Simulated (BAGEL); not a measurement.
**AlH2SBr (SMILES [SH][AlH][Br]) at HF/STO-3G (density fitting with qzvpp-jkfit)**

What is the vertical singlet–triplet gap of AlH2SBr at HF/STO-3G (density fitting with qzvpp-jkfit)? 

Program for the calculation: BAGEL 1.2.2.

1 further run of the same task is left out (for a known fault of the program).

### Step 1. The system as given

The species is AlH2SBr (5 atoms), meant as a singlet with charge 0. As SMILES, `[SH][AlH][Br]`. The shape is that of a PBE0-D4/def2-TZVP optimisation. This is one conformer, not always the lowest.

Bond lengths: S1–Al2 2.170 Å, Al2–Br3 2.253 Å, S1–H4 1.345 Å, Al2–H5 1.569 Å. Angles: S1–Al2–Br3 118.8°, S1–Al2–H5 120.6°, Br3–Al2–H5 120.6°, Al2–S1–H4 93.1°.

### Step 2. A single-point energy at HF/STO-3G (density fitting with qzvpp-jkfit)

Contents of input.json:

```json
{ "bagel" : [

{
  "title" : "molecule",
  "basis" : "sto-3g",
  "df_basis" : "qzvpp-jkfit",
  "angstrom" : true,
  "geometry" : [
    { "atom" : "S", "xyz" : [   -1.672800,   -0.006500,    0.297400 ] },
    { "atom" : "Al", "xyz" : [    0.491600,    0.125600,    0.390900 ] },
    { "atom" : "Br", "xyz" : [    1.687800,   -0.358500,   -1.456100 ] },
    { "atom" : "H", "xyz" : [   -1.666700,   -0.383200,   -0.993500 ] },
    { "atom" : "H", "xyz" : [    1.210000,    0.548800,    1.719900 ] }
  ]
},
{
  "title" : "hf"
},
{
  "title" : "print",
  "file" : "orbitals.molden",
  "orbitals" : true
}

]}
```

On the command line:

```sh
$ BAGEL_NUM_THREADS=1 BAGEL input.json > input.out
```

Log:

```text
* using 1 threads per process

  ===============================================================
  ===============================================================

  *** Geometry ***

  { "atom" : "S", "xyz" : [     -3.161134,     -0.012283,      0.562005 ] },
  { "atom" : "Al", "xyz" : [      0.928989,      0.237350,      0.738694 ] },
  { "atom" : "Br", "xyz" : [      3.189480,     -0.677467,     -2.751630 ] },
  { "atom" : "H", "xyz" : [     -3.149607,     -0.724143,     -1.877443 ] },
  { "atom" : "H", "xyz" : [      2.286569,      1.037082,      3.250140 ] },

  Number of auxiliary basis functions:      558

  Since a DF basis is specified, we compute 2- and 3-index integrals:
    o Being stored without compression. Storage requirement is 0.006 GB

  Number of basis functions:       38
  Number of electrons      :       66

    * METHOD: MOLECULE                             0.26

  *** RHF ***

  === Nuclear Repulsion ===
   262.4750335911

      * DIIS with orbital gradients will be used.

  === RHF iteration (sto-3g) ===
      0      -3178.05644019          0.01000258           0.07
      1      -3178.12576983          0.00219001           0.05
      2      -3178.12889939          0.00045104           0.05
      3      -3178.12910307          0.00004461           0.05
      4      -3178.12910538          0.00000857           0.05
      5      -3178.12910547          0.00000151           0.05
      6      -3178.12910548          0.00000020           0.05
      7      -3178.12910548          0.00000005           0.05
      8      -3178.12910548          0.00000001           0.05
      9      -3178.12910548          0.00000000           0.05
    * SCF iteration converged.

    * Permanent dipole moment:
           (    0.126836,    -0.155307,    -0.545607) a.u.

    * METHOD: HF                                   0.71

    * METHOD: PRINT                                0.00

  ===============================================================
```

Wall time 1.1 s (1 thread of Arm Neoverse V1, shared host); peak memory 0.084 GiB.

### Step 3. The triplet, same level

input.json, as its differences from that of step 2:

```diff
@@ -15,10 +15,4 @@
 },
-{
-  "title" : "hf"
-},
-{
-  "title" : "print",
-  "file" : "orbitals.molden",
-  "orbitals" : true
-}
+{ "title" : "uhf", "nopen" : 2 },
+{ "title" : "print", "file" : "orbitals.molden", "orbitals" : true }
```

On the command line:

```sh
$ BAGEL_NUM_THREADS=1 BAGEL input.json > input.out
```

Log:

```text
* using 1 threads per process

  ===============================================================
  ===============================================================

  *** Geometry ***

  { "atom" : "S", "xyz" : [     -3.161134,     -0.012283,      0.562005 ] },
  { "atom" : "Al", "xyz" : [      0.928989,      0.237350,      0.738694 ] },
  { "atom" : "Br", "xyz" : [      3.189480,     -0.677467,     -2.751630 ] },
  { "atom" : "H", "xyz" : [     -3.149607,     -0.724143,     -1.877443 ] },
  { "atom" : "H", "xyz" : [      2.286569,      1.037082,      3.250140 ] },

  Number of auxiliary basis functions:      558

  Since a DF basis is specified, we compute 2- and 3-index integrals:
    o Being stored without compression. Storage requirement is 0.006 GB

  Number of basis functions:       38
  Number of electrons      :       66

    * METHOD: MOLECULE                             0.26

  *** Open-shell HF ***

  === Nuclear Repulsion ===
   262.4750335911

      * DIIS with orbital gradients will be used.

  === UHF iteration (sto-3g) ===
      0      -3177.80905846          0.01237296           0.11
      1      -3177.86480445          0.00260271           0.11
      2      -3177.86975337          0.00093077           0.11
      3      -3177.87114274          0.00033323           0.11
      4      -3177.87142913          0.00011038           0.11
      5      -3177.87147737          0.00003233           0.11
      6      -3177.87148425          0.00002097           0.11
      7      -3177.87148627          0.00002118           0.11
      8      -3177.87148595          0.00002076           0.11
      9      -3177.87148163          0.00001138           0.11
     10      -3177.87148123          0.00000428           0.11
     11      -3177.87148144          0.00000214           0.11
     12      -3177.87148150          0.00000074           0.11
     13      -3177.87148150          0.00000048           0.11
     14      -3177.87148150          0.00000026           0.11
     15      -3177.87148150          0.00000016           0.11
     16      -3177.87148150          0.00000013           0.11
     17      -3177.87148150          0.00000008           0.11
     18      -3177.87148150          0.00000007           0.11
     19      -3177.87148150          0.00000007           0.11
     20      -3177.87148150          0.00000005           0.11
     21      -3177.87148150          0.00000004           0.11
     22      -3177.87148150          0.00000001           0.11
     23      -3177.87148150          0.00000001           0.11
    * SCF iteration converged.

    * S^2 (UHF) is 2.0144

    * Permanent dipole moment:
           (    2.374045,    -0.110961,    -0.743904) a.u.

    * METHOD: UHF                                  2.79

    * METHOD: PRINT                                0.00

  ===============================================================
```

Run time: 3.3 s. Hardware: 1 thread of Arm Neoverse V1, shared host; peak memory 0.084 GiB.

### Step 4. What came out

Level: HF/STO-3G (density fitting with qzvpp-jkfit).

| quantity | value |
| --- | --- |
| singlet: total energy | -3178.12911 Eh |
| singlet: dipole moment | 1.48 D |
| singlet: HOMO energy | -7.32 eV |
| singlet: LUMO energy | 7.82 eV |
| singlet: HOMO–LUMO gap | 15.14 eV |
| triplet: total energy | -3177.87148 Eh |
| triplet: dipole moment | 6.33 D |
| triplet: ⟨S²⟩ | 2.014 |
| vertical energy of the triplet above the singlet | 7.010 eV |

**Reading.** At this shape the triplet lies 7.01 eV (162 kcal/mol) above the singlet. In a minimal basis such a difference can be off by several eV, whatever the method.
